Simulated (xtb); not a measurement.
# GFN2-xTB run of CH5FSSi2 (SMILES F[Si]1(S)C[SiH2]1)

Aim: a structure relaxation of CH5FSSi2. 

The calculation is run with xtb 6.7.1.

## 1. Starting point

CH5FSSi2 has 10 atoms, charge 0, and is taken as a singlet. SMILES: `F[Si]1(S)C[SiH2]1`. All atoms were displaced at random from a relaxed shape. The run starts from this shape.

Bond lengths: F1–Si2 1.570 Å, Si2–S3 2.251 Å, Si2–Si5 2.251 Å, C4–Si5 1.907 Å, S3–H6 1.250 Å, C4–H7 1.021 Å, C4–H8 1.069 Å, Si5–H9 1.466 Å, Si5–H10 1.592 Å. Some angles: F1–Si2–S3 105.9°, F1–Si2–Si5 126.2°, S3–Si2–Si5 127.3°, Si2–Si5–C4 57.0°, Si2–S3–H6 89.8°, Si2–Si5–H9 126.3°, Si2–Si5–H10 123.6°, C4–Si5–H9 117.7°, C4–Si5–H10 112.4°, Si5–C4–H7 121.7°. A long bond or contact: Si2–C4 2.007 Å.

## 2. A geometry optimisation at GFN2-xTB

input.inp

```
$opt
   hessian=old
$end
```

struc.xyz

```xyz
10

F     -0.37433000     0.63451000     2.16348000
Si     0.32187000     0.34707000     0.78551000
S      2.28746000    -0.63076000     1.28073000
C     -0.78891000    -0.66016000    -0.54790000
Si    -0.37083000     1.07046000    -1.23043000
H      1.82167000    -0.99999000     2.38076000
H     -1.73965000    -0.91579000    -0.27873000
H     -0.29279000    -1.55348000    -0.86029000
H     -1.48472000     1.98825000    -1.48662000
H      0.52490000     1.00495000    -2.54494000
```

On the command line:

```sh
$ xtb struc.xyz --input input.inp --opt tight --parallel 1 > run.log 2> xtb.err
```

What it wrote:

```text
* xtb version 6.7.1
[...]
          :  # basis functions                  43          :
[...]
          :  # electrons                        30          :
[...]
          :  Hamiltonian                  GFN2-xTB          :
[...]
          :  net charge                          0          :
          :  unpaired electrons                  0          :
[...]
   *** convergence criteria satisfied after 15 iterations ***
[...]
   *** GEOMETRY OPTIMIZATION CONVERGED AFTER 12 ITERATIONS ***
[...]
   *** convergence criteria satisfied after 3 iterations ***
[...]
         ::                     SUMMARY                     ::
         :::::::::::::::::::::::::::::::::::::::::::::::::::::
         :: total energy             -16.129358557903 Eh    ::
         :: gradient norm              0.000424657164 Eh/a0 ::
         :: HOMO-LUMO gap              2.806615079507 eV    ::
         ::.................................................::
         :: SCC energy               -16.240331735835 Eh    ::
         :: -> isotropic ES            0.041129696505 Eh    ::
         :: -> anisotropic ES          0.000085456612 Eh    ::
         :: -> anisotropic XC          0.002352985235 Eh    ::
         :: -> dispersion             -0.007085289518 Eh    ::
         :: repulsion energy           0.110973177932 Eh    ::
         :: add. restraining           0.000000000000 Eh    ::
         :: total charge               0.000000000000 e     ::
         :::::::::::::::::::::::::::::::::::::::::::::::::::::
[...]
        15        2.0000           -0.3485962              -9.4858 (HOMO)
        16                         -0.2454550              -6.6792 (LUMO)
[...]
     #   Z          covCN         q      C6AA      α(0)
     1   9 F        0.705    -0.270    12.000     4.090
     2  14 Si       3.403     0.488   106.867    20.337
     3  16 S        1.797    -0.401   158.755    21.207
     4   6 C        3.590    -0.263    26.641     7.480
     5  14 Si       3.661     0.379   100.454    19.211
     6   1 H        0.923     0.167     1.283     1.771
     7   1 H        0.925     0.031     2.577     2.511
     8   1 H        0.925     0.033     2.543     2.494
     9   1 H        0.920    -0.085     5.081     3.525
    10   1 H        0.920    -0.078     4.855     3.446
[...]
molecular dipole:
                 x           y           z       tot (Debye)
 q only:       -0.457       0.522      -0.812
   full:       -0.652       0.339      -0.757       2.682
molecular quadrupole (traceless):
[...]
          | TOTAL ENERGY              -16.129358557903 Eh   |
          | GRADIENT NORM               0.000424657164 Eh/α |
          | HOMO-LUMO GAP               2.806615079507 eV   |
           -------------------------------------------------
[...]
```

Standard error:

```text
normal termination of xtb
```

It also wrote xtbopt.xyz:

```text
10
 energy: -16.129358557903 gnorm: 0.000424657164 xtb: 6.7.1
F           -0.38123961045951        0.59220931221480        2.13501788519458
Si           0.36275493326141        0.31334793088757        0.71615422103148
S            2.26916099255448       -0.52759844688137        1.29474913971988
C           -0.74984531935043       -0.67653413641323       -0.49287979319356
Si          -0.35010120285067        1.02963665106150       -1.32057981577781
H            1.83064266175455       -1.01710452933272        2.44577403973155
H           -1.77755268233359       -0.85487643820402       -0.20029691241473
H           -0.35442500366799       -1.56465601699405       -0.97016815324138
H           -1.45354700313914        1.97400151011611       -1.44829043267961
H            0.50882223423090        1.01663416354549       -2.49791017837042
```

It took 0.2 s on 1 thread of Intel Xeon at 2.70GHz, shared host.

Steps, from the record of the run:

| step | energy from the first frame kept (eV) |
| --- | --- |
| 0 | 0.0000 |
| 1 | -0.4285 |
| 2 | -0.4745 |
| 3 | -0.4925 |
| 4 | -0.4959 |
| 5 | -0.4984 |
| 6 | -0.4991 |
| 7 | -0.4993 |
| 8 | -0.4995 |
| 9 | -0.4995 |
| 10 | -0.4995 |
| 11 | -0.4995 |

After the run. Bond lengths: F1–Si2 1.626 Å, Si2–S3 2.162 Å, Si2–C4 1.918 Å, Si2–Si5 2.274 Å, C4–Si5 1.938 Å, S3–H6 1.325 Å, C4–H7 1.083 Å, C4–H8 1.083 Å, Si5–H9 1.458 Å, Si5–H10 1.457 Å. Some angles: F1–Si2–S3 103.7°, F1–Si2–C4 111.9°, F1–Si2–Si5 125.7°, S3–Si2–C4 118.6°, S3–Si2–Si5 129.7°, C4–Si2–Si5 54.3°, Si2–C4–Si5 72.3°, Si2–Si5–C4 53.5°, Si2–S3–H6 94.8°, Si2–C4–H7 117.7°.

## 3. Summary of results

At GFN2-xTB:

```
                      quantity          value
       total energy at the end   -16.12936 Eh
                 dipole moment         2.68 D
                   HOMO energy       -9.49 eV
                   LUMO energy       -6.68 eV
                 HOMO–LUMO gap        2.81 eV
             dispersion energy  -18.60 kJ/mol
mean polarisability (D4 model)     86.1 bohr³
```

At the final geometry: Bond lengths: F1–Si2 1.626 Å, Si2–S3 2.162 Å, Si2–C4 1.918 Å, Si2–Si5 2.274 Å, C4–Si5 1.938 Å, S3–H6 1.325 Å, C4–H7 1.083 Å, C4–H8 1.083 Å, Si5–H9 1.458 Å, Si5–H10 1.457 Å. Some angles: F1–Si2–S3 103.7°, F1–Si2–C4 111.9°, F1–Si2–Si5 125.7°, S3–Si2–C4 118.6°, S3–Si2–Si5 129.7°, C4–Si2–Si5 54.3°, Si2–C4–Si5 72.3°, Si2–Si5–C4 53.5°, Si2–S3–H6 94.8°, Si2–C4–H7 117.7°. The optimisation took 12 steps and changed the energy by -0.500 eV.
